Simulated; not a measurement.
# HgTe (CsCl type): maximally localised Wannier functions, part 2 of 3

Where do the localised orbitals of HgTe (CsCl type) sit, how far are they spread, and how do the settings change that? Plan: PBE, anion s p, 4×4×4; PBE, anion s p, 6×6×6; PBE, anion p, 4×4×4; PBE, all s p, disentangled, 4×4×4; PBE, metal d and anion p, 4×4×4; PBE, metal d, 4×4×4; r2SCAN, anion s p, 4×4×4; r2SCAN, metal d and anion p, 4×4×4 (level, trial orbitals, Wannier mesh).

Plane waves, PAW; no spin-orbit coupling unless a run is so named. The steps go on from the part before.

### Step 5. PBE, all s p, disentangled, 4×4×4

The input, input.yaml:

```yaml
crystal:
  lattice:
    - [3.7903382849, 0.0, 0.0]
    - [0.0, 3.7903382849, 0.0]
    - [0.0, 0.0, 3.7903382849]
  atoms:
    - { symbol: Hg, position: [0.0, 0.0, 0.0] }
    - { symbol: Te, position: [0.5, 0.5, 0.5] }
kpoints:
  mp_grid: { grid: [6, 6, 6] }
  band_path:
    path:
      - [[0.0, 0.0, 0.0], [4.701013487768e-52, 0.5, 4.303024081285e-70], [0.5, 0.5, 8.46859303671e-36], [0.0, 0.0, 0.0], [0.5, 0.5, 0.5], [4.701013487768e-52, 0.5, 4.303024081285e-70]]
      - [[0.5, 0.5, 0.5], [0.5, 0.5, 8.46859303671e-36]]
    npoints: 10
hamiltonian:
  xc: pbe
scf:
  occupations: { method: fermi_dirac, width: 0.02 }
  n_extra_bands: 8
output:
  forces: false
  stress: false
  eigenvalues: true
  wannier:
    kmesh: [4, 4, 4]
    projections:
      - { species: Te, l: s, shell: 5 }
      - { species: Te, l: p, shell: 5 }
      - { species: Hg, l: s, shell: 6 }
      - { species: Hg, l: p, shell: 6 }
    minimise: true
    write_hr: true
    conv_tol: 1.0e-08
    max_iter: 3000
    disentanglement: { window: [-13.5, 28.5], frozen_window: [6.5, 14.0] }
```

Started as:

```
$ dft run input.yaml --threads 4 --pin off --max-ram 3686MiB --backend cpu --events-out ev --progress --plain --runs-dir out
```

Standard output, cut to the lines that bear on the results:

```text
Warning: RAYON_NUM_THREADS=4 ignored (pool sized by the plan → 4); use --threads N
Hg: the file doesn't list 6p, so it is added from the neutral free atom; the dataset's partial waves leave at most 2.0e-4 of an orbital's norm unspanned inside its sphere
scf.n_extra_bands = 8 over 18 filled bands (N_el = 36.0): the run solves 26 bands
[...]
Pseudopotentials: kind: paw
Pseudopotential: Hg, paw, valence charge 20, recommended cutoff 420 eV (normal), Hg.paw
Pseudopotential: Te, paw, valence charge 16, recommended cutoff 420 eV (normal), Te.paw
Functional definition: PBE
[...]
E sigma→0 (E₀):  -20792.931785 eV
Entropy (-TS):   -0.002707 eV (-1.353 meV/atom)
Fermi energy:    11.836613 eV
[...]
--- Band table (eV; the first three rows and the last of 20) ---
[... band rows left out ...]
[...]
Wannier search: line search 1 of at most 3000: gauge-dependent spread (as the search counts it) 5.9548427 Å², largest recent change 2.6e0 Å² and fall left 3.4e-2 Å² against conv_tol 1.0e-8 Å², 0 stops escaped
WARN: <dir> by an estimate from the overlaps, the levels of the selected subspace lie 0.023 eV from the frozen bands on average, midway between mesh points. Up to 0.02 eV counts as a good interpolation. More projections, another frozen window or a finer output.wannier.kmesh can bring them closer
```

Wall time 3.2 s (4 threads of Arm Neoverse V2, shared host); peak memory 0.34 GiB.

The windows are typed on the program's own energy scale, on which the last band filled by count tops at 12.50 eV (the bands overlap, so it is not filled everywhere).

The head of wannier.spreads.toml:

```toml
omega_i_ang2 = 16.336598822358823
omega_d_ang2 = 0.011711157334290439
omega_od_ang2 = 3.2598644407363766
omega_total_ang2 = 19.608174420429492
least_projectability = 0.4952841862027353
b_vectors_match_mmn = true
n_iter = 60
converged = true
rejected_fitted_steps = 0
dis_converged = true
dis_n_iter = 66
dis_n_moved = 0
dis_level_miss = 0.023062371262110234
```

The functions (centres in Å, on-site energies from the highest level of the last filled band):

```
n       x       y       z  spread (Å²)  on-site (eV)  nearest atoms  distance (Å)
1   2.206   2.200   1.584        2.125        -3.378            Te2          0.53
2   1.991   1.994   2.411        2.150        -3.156            Te2          0.53
3   1.379   1.994   1.799        2.150        -3.155            Te2          0.53
4   1.987   1.378   1.803        2.149        -3.157            Te2          0.53
5  -0.433   0.430   0.433        2.757         1.951            Hg1          0.75
6  -0.131   0.132  -0.723        2.760         2.136            Hg1          0.75
7   0.723   0.132   0.131        2.760         2.136            Hg1          0.75
8  -0.129  -0.724   0.129        2.758         2.159            Hg1          0.75
```

The largest hoppings ⟨m, 0|H|n, R⟩, one of each Hermitian pair (signs follow the phases of the functions):

| m | n | R | distance (Å) | t (eV) |
| --- | --- | --- | --- | --- |
| 1 | 2 | 0 0 0 | 0.88 | -2.685 |
| 1 | 3 | 0 0 0 | 0.88 | 2.685 |
| 1 | 4 | 0 0 0 | 0.88 | 2.683 |
| 2 | 3 | 0 0 0 | 0.87 | 2.578 |
| 2 | 4 | 0 0 0 | 0.87 | 2.576 |
| 3 | 4 | 0 0 0 | 0.87 | -2.576 |
| 5 | 6 | 0 0 0 | 1.23 | 1.876 |
| 5 | 7 | 0 0 0 | 1.23 | -1.876 |

Interpolated bands at the corners of the path, eV from the highest level of the last filled band:

| point | e1 | e2 | e3 | e4 | e5 | e6 | e7 | e8 |
| --- | --- | --- | --- | --- | --- | --- | --- | --- |
| Γ | -12.86 | -2.84 | -1.56 | -1.56 | -1.56 | 9.05 | 9.05 | 9.05 |
| X | -11.75 | -6.05 | 0.00 | 0.00 | 1.83 | 2.52 | 5.58 | 5.58 |
| M | -11.31 | -4.73 | -4.73 | -3.49 | -0.03 | 6.22 | 6.22 | 7.62 |
| Γ | -12.86 | -2.84 | -1.56 | -1.56 | -1.56 | 9.05 | 9.05 | 9.05 |
| R | -10.46 | -2.18 | -2.18 | -2.18 | -1.75 | 0.59 | 0.59 | 0.59 |
| X | -11.75 | -6.05 | 0.00 | 0.00 | 1.83 | 2.52 | 5.58 | 5.58 |
| R | -10.46 | -2.18 | -2.18 | -2.18 | -1.75 | 0.59 | 0.59 | 0.59 |
| M | -11.31 | -4.73 | -4.73 | -3.49 | -0.03 | 6.22 | 6.22 | 7.62 |

Along the path each interpolated band stays within 0.10, 0.15, 0.08, 0.13, 0.10, 0.72, 0.70, 0.79 eV of the nearest computed level, from the lowest band up; bands outside the frozen window needn't match, and between the mesh's points a coarse mesh lets the others stray too.

### Step 6. PBE, metal d and anion p, 4×4×4

input.yaml: that of step 5 with these lines changed.

```diff
@@ -19,3 +19,3 @@
   occupations: { method: fermi_dirac, width: 0.02 }
-  n_extra_bands: 8
+  n_extra_bands: 6
 output:
@@ -26,7 +26,3 @@
     kmesh: [4, 4, 4]
-    projections:
-      - { species: Te, l: s, shell: 5 }
-      - { species: Te, l: p, shell: 5 }
-      - { species: Hg, l: s, shell: 6 }
-      - { species: Hg, l: p, shell: 6 }
+    projections: [{ species: Hg, l: d, shell: 5 }, { species: Te, l: p, shell: 5 }]
     minimise: true
@@ -35,2 +31 @@
     max_iter: 3000
-    disentanglement: { window: [-13.5, 28.5], frozen_window: [6.5, 14.0] }
```

Started as:

```
$ dft run input.yaml --threads 4 --pin off --max-ram 3686MiB --backend cpu --events-out ev --progress --plain --runs-dir out
```

Standard output:

```text
Warning: RAYON_NUM_THREADS=4 ignored (pool sized by the plan → 4); use --threads N
scf.n_extra_bands = 6 over 18 filled bands (N_el = 36.0): the run solves 24 bands
[... 9 set-up lines as earlier in the session ...]
Crystal: 2 atoms, lattice volume = 54.455 Å³
Basis set: ecut = 420 eV, 1045 PW (Γ)
Bands: 24, of which v1, the nominal top of the filled ones, is band 18 counted from 1 (17 counted from 0)
[... 2 set-up lines as earlier in the session ...]
k-points: 20 of 216
[... 8 set-up lines as earlier in the session ...]
SCF iter   1: F=—  HF=-20792.935106 eV  |F-HF|=—  |Δ(HF+E_count)|=         —  Δρ=2.20e-3  dr2=6.98e-3  ethr=1.77e-3  ⟨swp⟩=6.6  Hψ=2342  notcnv=0
preconditioner: auto → Kerker (q_TF=auto, 2.546 Å⁻¹)  [metal: Δε(μ)=0.055 eV  Ē_g=11.802 eV  σ=0.020 eV  W_gap=0.46  n_scr=18 (ndim 8)  ℏωp=21.3 eV  f_vac=0.000  D(μ)=2.13/eV (n_scr^D=18)]
SCF iter   2: F=—  HF=-20792.934051 eV  |F-HF|=—  |Δ(HF+E_count)|=   1.05e-3  Δρ=1.43e-3  dr2=3.01e-3  ethr=1.94e-5  ⟨swp⟩=2.0  Hψ=860  notcnv=0  defer=19
SCF iter   3: F=—  HF=-20792.933120 eV  |F-HF|=—  |Δ(HF+E_count)|=   9.31e-4  Δρ=2.98e-4  dr2=8.03e-5  ethr=8.37e-6  ⟨swp⟩=2.3  Hψ=638  notcnv=0  defer=19
SCF iter   4: F=—  HF=-20792.933135 eV  |F-HF|=—  |Δ(HF+E_count)|=   1.49e-5  Δρ=1.16e-4  dr2=5.89e-6  ethr=2.23e-7  ⟨swp⟩=2.0  Hψ=634  notcnv=0  defer=19
SCF iter   5: F=—  HF=-20792.933138 eV  |F-HF|=—  |Δ(HF+E_count)|=   3.34e-6  Δρ=3.06e-5  dr2=4.55e-7  ethr=1.64e-8  ⟨swp⟩=2.0  Hψ=623  notcnv=0  defer=19
SCF iter   6: F=-20792.933139 eV  HF=-20792.933139 eV  |F-HF|=1.55e-9  |Δ(HF+E_count)|=   1.82e-7  Δρ=7.23e-6  dr2=2.27e-8  ethr=2.78e-10  ⟨swp⟩=7.5  Hψ=1873  notcnv=0
SCF 1 converged in 6 iterations: F = -20792.933139 eV  dr2 = 2.27e-8
NSCF: frozen V_eff on 62 k-points
NSCF: frozen V_eff on 13 k-points
the Wannier pass solved 13 of the 64 points of its mesh, and has the states at the others by symmetry: states obtained by the crystal's operations at points that were solved too leave a residual of 4.89e-13 eV (read by the count's bands and the next), within 4.17e-6 eV
NSCF: frozen V_eff on 13 k-points
the Wannier pass solved 13 of the 64 points of its mesh, and has the states at the others by symmetry: states obtained by the crystal's operations at points that were solved too leave a residual of 3.47e-13 eV (read by the count's bands and the next), within 4.17e-6 eV
SCF converged after 6 iterations
Free energy (F): -20792.933139 eV
Harris-Foulkes:  -20792.933139 eV  (|F-HF|=1.55e-9)
Internal energy: -20792.930432 eV  (E = F + TS)
E sigma→0 (E₀):  -20792.931785 eV
Entropy (-TS):   -0.002707 eV (-1.353 meV/atom)
Fermi energy:    11.836613 eV
--- Per-component energies (eV) ---
  E_band       = -649.367649
  E_kinetic    = 783.830862
  E_local      = -3747.314166  (includes V_loc(G=0)·N_el)
  E_nonlocal   = -237.501527
  E_hartree    = 1869.708683
  E_xc         = -344.198811
  E_vxc        = -365.710521  (∫ρ·V_xc dr)
  E_paw        = -14607.034637  (= ΣΔE_a)
  E_vpaw       = -822.084322  (= ΣTr[D̂ρ^β])
  E_aug_tail   = 0.000718  (compensation charges beyond the density's cutoff)
  E_ewald      = -4510.421554
  E_smearing   = -0.002707  (= −TS)
  E_closure    = 0.000000  (closes the sum)
  Σ components = -20792.933139   (vs F -20792.933139, Δ=0.00e0)
--- Band table (eV; the first three rows and the last of 20) ---
  k-point 0: bands = ["-102.5176", "-50.9743", "-50.9743", "-50.9743", "-25.0883", "-25.0883", "-25.0812", "-25.0812", "-25.0812", "-0.3977", "5.2132", "5.2132", "5.6864", "5.6864", "5.6864", "9.6645", "10.9447", "10.9447", "10.9447", "17.5275", "17.5275", "21.5480", "21.5480", "21.5480"]
  k-point 1: bands = ["-102.5176", "-50.9747", "-50.9743", "-50.9743", "-25.0883", "-25.0864", "-25.0816", "-25.0816", "-25.0811", "-0.1910", "5.2281", "5.2594", "5.6046", "5.6046", "5.6906", "8.2148", "11.2655", "11.2655", "11.9305", "17.5826", "18.3789", "20.3191", "20.3272", "20.3272"]
  k-point 2: bands = ["-102.5176", "-50.9755", "-50.9742", "-50.9742", "-25.0882", "-25.0826", "-25.0825", "-25.0825", "-25.0810", "0.3186", "5.1146", "5.2581", "5.4543", "5.4543", "5.6990", "6.7693", "12.0180", "12.0180", "13.0704", "16.7416", "17.7133", "18.4062", "18.4062", "22.3400"]
  k-point 19: bands = ["-102.5176", "-50.9757", "-50.9757", "-50.9757", "-25.0847", "-25.0847", "-25.0847", "-25.0766", "-25.0766", "2.0353", "4.8718", "4.8718", "4.8718", "5.9243", "5.9243", "10.3240", "10.3240", "10.3240", "10.7470", "13.0872", "13.0872", "13.0872", "28.0885", "28.0885"]
Wannier search: line search 1 of at most 3000: gauge-dependent spread (as the search counts it) 0.4776104 Å², largest recent change 5.1e-2 Å² and fall left 7.2e-5 Å² against conv_tol 1.0e-8 Å², 0 stops escaped
```

Wall time 1.8 s (4 threads of Arm Neoverse V2, shared host); peak memory 0.32 GiB.

wannier.win, as written (k points left out):

```
! dft wannier90 interface
! projections by site (counted from 0) and shell: 0 5D, 1 5P
! states of the run's bands (counted from 1): 11-15, combinations of 16-19
! their least projectability: 0.7222
num_bands = 8
num_wann  = 8
num_iter  = 2000
conv_tol = 1e-8
conv_window = 5
guiding_centres = true
write_hr = true

begin unit_cell_cart
Ang
  3.7903382849  0.0  0.0
  0.0  3.7903382849  0.0
  0.0  0.0  3.7903382849
end unit_cell_cart

begin atoms_frac
Hg  0.0  0.0  0.0
Te  0.5  0.5  0.5
end atoms_frac

mp_grid = 4 4 4
```

wannier.win names the bands that the functions span: 11-15, combinations of 16-19 (counted from 1; 18 are filled by count, though the bands overlap). Combinations are drawn from entangled bands, so such a model needn't follow any one band.

The head of wannier.spreads.toml:

```toml
omega_i_ang2 = 12.778094145358267
omega_d_ang2 = 0.000000000000000000000009747245339304593
omega_od_ang2 = 0.4774953339859231
omega_total_ang2 = 13.25558947934419
least_projectability = 0.7222339300661048
b_vectors_match_mmn = true
n_iter = 8
converged = true
rejected_fitted_steps = 0
```

The functions (centres in Å, on-site energies from the highest level of the last filled band):

```
n      x      y      z  spread (Å²)  on-site (eV)  nearest atoms  distance (Å)
1  0.000  0.000  0.000        0.796        -6.923            Hg1          0.00
2  0.000  0.000  0.000        0.893        -6.772            Hg1          0.00
3  0.000  0.000  0.000        0.893        -6.772            Hg1          0.00
4  0.000  0.000  0.000        0.796        -6.923            Hg1          0.00
5  0.000  0.000  0.000        0.893        -6.772            Hg1          0.00
6  1.895  1.895  1.895        2.995        -3.189            Te2          0.00
7  1.895  1.895  1.895        2.996        -3.189            Te2          0.00
8  1.895  1.895  1.895        2.996        -3.189            Te2          0.00
```

The largest hoppings ⟨m, 0|H|n, R⟩, one of each Hermitian pair (signs follow the phases of the functions):

```
m  n      R  distance (Å)  t (eV)
6  6  0 0 1          3.79   1.145
7  7  1 0 0          3.79   1.145
8  8  0 1 0          3.79   1.145
6  6  1 0 0          3.79  -0.390
6  6  0 1 0          3.79  -0.390
8  8  0 0 1          3.79  -0.390
7  7  0 0 1          3.79  -0.390
7  7  0 1 0          3.79  -0.390
8  8  1 0 0          3.79  -0.390
7  3  0 0 1          3.28  -0.232
7  3  1 1 0          3.28   0.232
8  2  1 1 0          3.28   0.232
8  2  0 0 1          3.28  -0.232
8  2  1 0 1          3.28   0.232
```

Interpolated bands at the corners of the path, eV from the highest level of the last filled band:

```
point     e1     e2     e3     e4     e5     e6     e7     e8
    Γ  -7.29  -7.29  -6.81  -6.81  -6.81  -1.56  -1.56  -1.56
    X  -7.76  -7.23  -7.12  -7.12  -6.80  -6.04   0.00   0.00
    M  -7.14  -6.97  -6.97  -6.59  -6.53  -4.73  -4.73  -0.03
    Γ  -7.29  -7.29  -6.81  -6.81  -6.81  -1.56  -1.56  -1.56
    R  -7.63  -7.63  -7.63  -6.58  -6.58  -2.18  -2.18  -2.18
    X  -7.76  -7.23  -7.12  -7.12  -6.80  -6.04   0.00   0.00
    R  -7.63  -7.63  -7.63  -6.58  -6.58  -2.18  -2.18  -2.18
    M  -7.14  -6.97  -6.97  -6.59  -6.53  -4.73  -4.73  -0.03
```

Along the path each interpolated band stays within 0.08, 0.02, 0.03, 0.03, 0.01, 1.08, 0.29, 0.04 eV of the nearest computed level, from the lowest band up.

Misses of an eV or more mean that the model does not follow those bands.

### Step 7. PBE, metal d, 4×4×4

input.yaml: that of step 6 with these lines changed.

```diff
@@ -26,3 +26,3 @@
     kmesh: [4, 4, 4]
-    projections: [{ species: Hg, l: d, shell: 5 }, { species: Te, l: p, shell: 5 }]
+    projections: [{ species: Hg, l: d, shell: 5 }]
     minimise: true
```

Started as:

```
$ dft run input.yaml --threads 4 --pin off --max-ram 3686MiB --backend cpu --events-out ev --progress --plain --runs-dir out
```

Standard output:

```text
Warning: RAYON_NUM_THREADS=4 ignored (pool sized by the plan → 4); use --threads N
scf.n_extra_bands = 6 over 18 filled bands (N_el = 36.0): the run solves 24 bands
[... 9 set-up lines as earlier in the session ...]
Crystal: 2 atoms, lattice volume = 54.455 Å³
Basis set: ecut = 420 eV, 1045 PW (Γ)
Bands: 24, of which v1, the nominal top of the filled ones, is band 18 counted from 1 (17 counted from 0)
[... 2 set-up lines as earlier in the session ...]
k-points: 20 of 216
[... 8 set-up lines as earlier in the session ...]
SCF iter   1: F=—  HF=-20792.935106 eV  |F-HF|=—  |Δ(HF+E_count)|=         —  Δρ=2.20e-3  dr2=6.98e-3  ethr=1.77e-3  ⟨swp⟩=6.6  Hψ=2342  notcnv=0
preconditioner: auto → Kerker (q_TF=auto, 2.546 Å⁻¹)  [metal: Δε(μ)=0.055 eV  Ē_g=11.802 eV  σ=0.020 eV  W_gap=0.46  n_scr=18 (ndim 8)  ℏωp=21.3 eV  f_vac=0.000  D(μ)=2.13/eV (n_scr^D=18)]
SCF iter   2: F=—  HF=-20792.934051 eV  |F-HF|=—  |Δ(HF+E_count)|=   1.05e-3  Δρ=1.43e-3  dr2=3.01e-3  ethr=1.94e-5  ⟨swp⟩=2.0  Hψ=860  notcnv=0  defer=19
SCF iter   3: F=—  HF=-20792.933120 eV  |F-HF|=—  |Δ(HF+E_count)|=   9.31e-4  Δρ=2.98e-4  dr2=8.03e-5  ethr=8.37e-6  ⟨swp⟩=2.3  Hψ=638  notcnv=0  defer=19
SCF iter   4: F=—  HF=-20792.933135 eV  |F-HF|=—  |Δ(HF+E_count)|=   1.49e-5  Δρ=1.16e-4  dr2=5.89e-6  ethr=2.23e-7  ⟨swp⟩=2.0  Hψ=634  notcnv=0  defer=19
SCF iter   5: F=—  HF=-20792.933138 eV  |F-HF|=—  |Δ(HF+E_count)|=   3.34e-6  Δρ=3.06e-5  dr2=4.55e-7  ethr=1.64e-8  ⟨swp⟩=2.0  Hψ=623  notcnv=0  defer=19
SCF iter   6: F=-20792.933139 eV  HF=-20792.933139 eV  |F-HF|=1.55e-9  |Δ(HF+E_count)|=   1.82e-7  Δρ=7.23e-6  dr2=2.27e-8  ethr=2.78e-10  ⟨swp⟩=7.5  Hψ=1873  notcnv=0
SCF 1 converged in 6 iterations: F = -20792.933139 eV  dr2 = 2.27e-8
NSCF: frozen V_eff on 62 k-points
NSCF: frozen V_eff on 13 k-points
the Wannier pass solved 13 of the 64 points of its mesh, and has the states at the others by symmetry: states obtained by the crystal's operations at points that were solved too leave a residual of 4.89e-13 eV (read by the count's bands and the next), within 4.17e-6 eV
SCF converged after 6 iterations
Free energy (F): -20792.933139 eV
Harris-Foulkes:  -20792.933139 eV  (|F-HF|=1.55e-9)
Internal energy: -20792.930432 eV  (E = F + TS)
E sigma→0 (E₀):  -20792.931785 eV
Entropy (-TS):   -0.002707 eV (-1.353 meV/atom)
Fermi energy:    11.836613 eV
--- Per-component energies (eV) ---
  E_band       = -649.367649
  E_kinetic    = 783.830862
  E_local      = -3747.314166  (includes V_loc(G=0)·N_el)
  E_nonlocal   = -237.501527
  E_hartree    = 1869.708683
  E_xc         = -344.198811
  E_vxc        = -365.710521  (∫ρ·V_xc dr)
  E_paw        = -14607.034637  (= ΣΔE_a)
  E_vpaw       = -822.084322  (= ΣTr[D̂ρ^β])
  E_aug_tail   = 0.000718  (compensation charges beyond the density's cutoff)
  E_ewald      = -4510.421554
  E_smearing   = -0.002707  (= −TS)
  E_closure    = 0.000000  (closes the sum)
  Σ components = -20792.933139   (vs F -20792.933139, Δ=0.00e0)
--- Band table (eV; the first three rows and the last of 20) ---
  k-point 0: bands = ["-102.5176", "-50.9743", "-50.9743", "-50.9743", "-25.0883", "-25.0883", "-25.0812", "-25.0812", "-25.0812", "-0.3977", "5.2132", "5.2132", "5.6864", "5.6864", "5.6864", "9.6645", "10.9447", "10.9447", "10.9447", "17.5275", "17.5275", "21.5480", "21.5480", "21.5480"]
  k-point 1: bands = ["-102.5176", "-50.9747", "-50.9743", "-50.9743", "-25.0883", "-25.0864", "-25.0816", "-25.0816", "-25.0811", "-0.1910", "5.2281", "5.2594", "5.6046", "5.6046", "5.6906", "8.2148", "11.2655", "11.2655", "11.9305", "17.5826", "18.3789", "20.3191", "20.3272", "20.3272"]
  k-point 2: bands = ["-102.5176", "-50.9755", "-50.9742", "-50.9742", "-25.0882", "-25.0826", "-25.0825", "-25.0825", "-25.0810", "0.3186", "5.1146", "5.2581", "5.4543", "5.4543", "5.6990", "6.7693", "12.0180", "12.0180", "13.0704", "16.7416", "17.7133", "18.4062", "18.4062", "22.3400"]
  k-point 19: bands = ["-102.5176", "-50.9757", "-50.9757", "-50.9757", "-25.0847", "-25.0847", "-25.0847", "-25.0766", "-25.0766", "2.0353", "4.8718", "4.8718", "4.8718", "5.9243", "5.9243", "10.3240", "10.3240", "10.3240", "10.7470", "13.0872", "13.0872", "13.0872", "28.0885", "28.0885"]
Wannier search: line search 1 of at most 3000: gauge-dependent spread (as the search counts it) 0.1304239 Å², largest recent change 5.4e-3 Å² and fall left 1.1e-6 Å² against conv_tol 1.0e-8 Å², 0 stops escaped
```

It took 1.3 s on 4 threads of Arm Neoverse V2, shared host; peak memory 0.31 GiB.

wannier.win names the bands that the functions span: combinations of 11-16 (counted from 1; 18 are filled by count, though the bands overlap). Combinations are drawn from entangled bands, so such a model needn't follow any one band.

The head of wannier.spreads.toml:

```toml
omega_i_ang2 = 6.73891372315893
omega_d_ang2 = 0.000000000000000000000011154610878027279
omega_od_ang2 = 0.1304227818462185
omega_total_ang2 = 6.8693365050051485
least_projectability = 0.8313135857290536
b_vectors_match_mmn = true
n_iter = 7
converged = true
rejected_fitted_steps = 0
```

The functions (centres in Å, on-site energies from the highest level of the last filled band):

```
n      x      y      z  spread (Å²)  on-site (eV)  nearest atoms  distance (Å)
1  0.000  0.000  0.000        1.225        -7.020            Hg1          0.00
2  0.000  0.000  0.000        1.473        -7.028            Hg1          0.00
3  0.000  0.000  0.000        1.473        -7.028            Hg1          0.00
4  0.000  0.000  0.000        1.224        -7.020            Hg1          0.00
5  0.000  0.000  0.000        1.473        -7.028            Hg1          0.00
```

The largest hoppings ⟨m, 0|H|n, R⟩, one of each Hermitian pair (signs follow the phases of the functions):

| m | n | R | distance (Å) | t (eV) |
| --- | --- | --- | --- | --- |
| 1 | 1 | 0 0 1 | 3.79 | -0.091 |
| 4 | 4 | 0 1 0 | 3.79 | -0.076 |
| 4 | 4 | 1 0 0 | 3.79 | -0.076 |
| 1 | 1 | 0 1 0 | 3.79 | -0.046 |
| 1 | 1 | 1 0 0 | 3.79 | -0.046 |
| 3 | 3 | 0 1 0 | 3.79 | 0.036 |
| 2 | 2 | 1 0 0 | 3.79 | 0.036 |
| 2 | 2 | 0 0 1 | 3.79 | 0.036 |
| 3 | 3 | 0 0 1 | 3.79 | 0.036 |
| 5 | 5 | 1 0 0 | 3.79 | 0.036 |
| 5 | 5 | 0 1 0 | 3.79 | 0.036 |
| 5 | 5 | 0 0 1 | 3.79 | 0.035 |
| 2 | 2 | 0 1 0 | 3.79 | 0.035 |
| 3 | 3 | 1 0 0 | 3.79 | 0.035 |

Interpolated bands at the corners of the path, eV from the highest level of the last filled band:

```csv
point,e1,e2,e3,e4,e5
Γ,-7.29,-7.29,-6.81,-6.81,-6.81
X,-7.23,-7.12,-7.12,-6.88,-6.80
M,-7.14,-6.97,-6.97,-6.59,-6.53
Γ,-7.29,-7.29,-6.81,-6.81,-6.81
R,-7.63,-7.63,-7.63,-6.58,-6.58
X,-7.23,-7.12,-7.12,-6.88,-6.80
R,-7.63,-7.63,-7.63,-6.58,-6.58
M,-7.14,-6.97,-6.97,-6.59,-6.53
```

Along the path each interpolated band stays within 0.12, 0.08, 0.10, 0.13, 0.04 eV of the nearest computed level, from the lowest band up.

(Continued in part 3 of 3.)
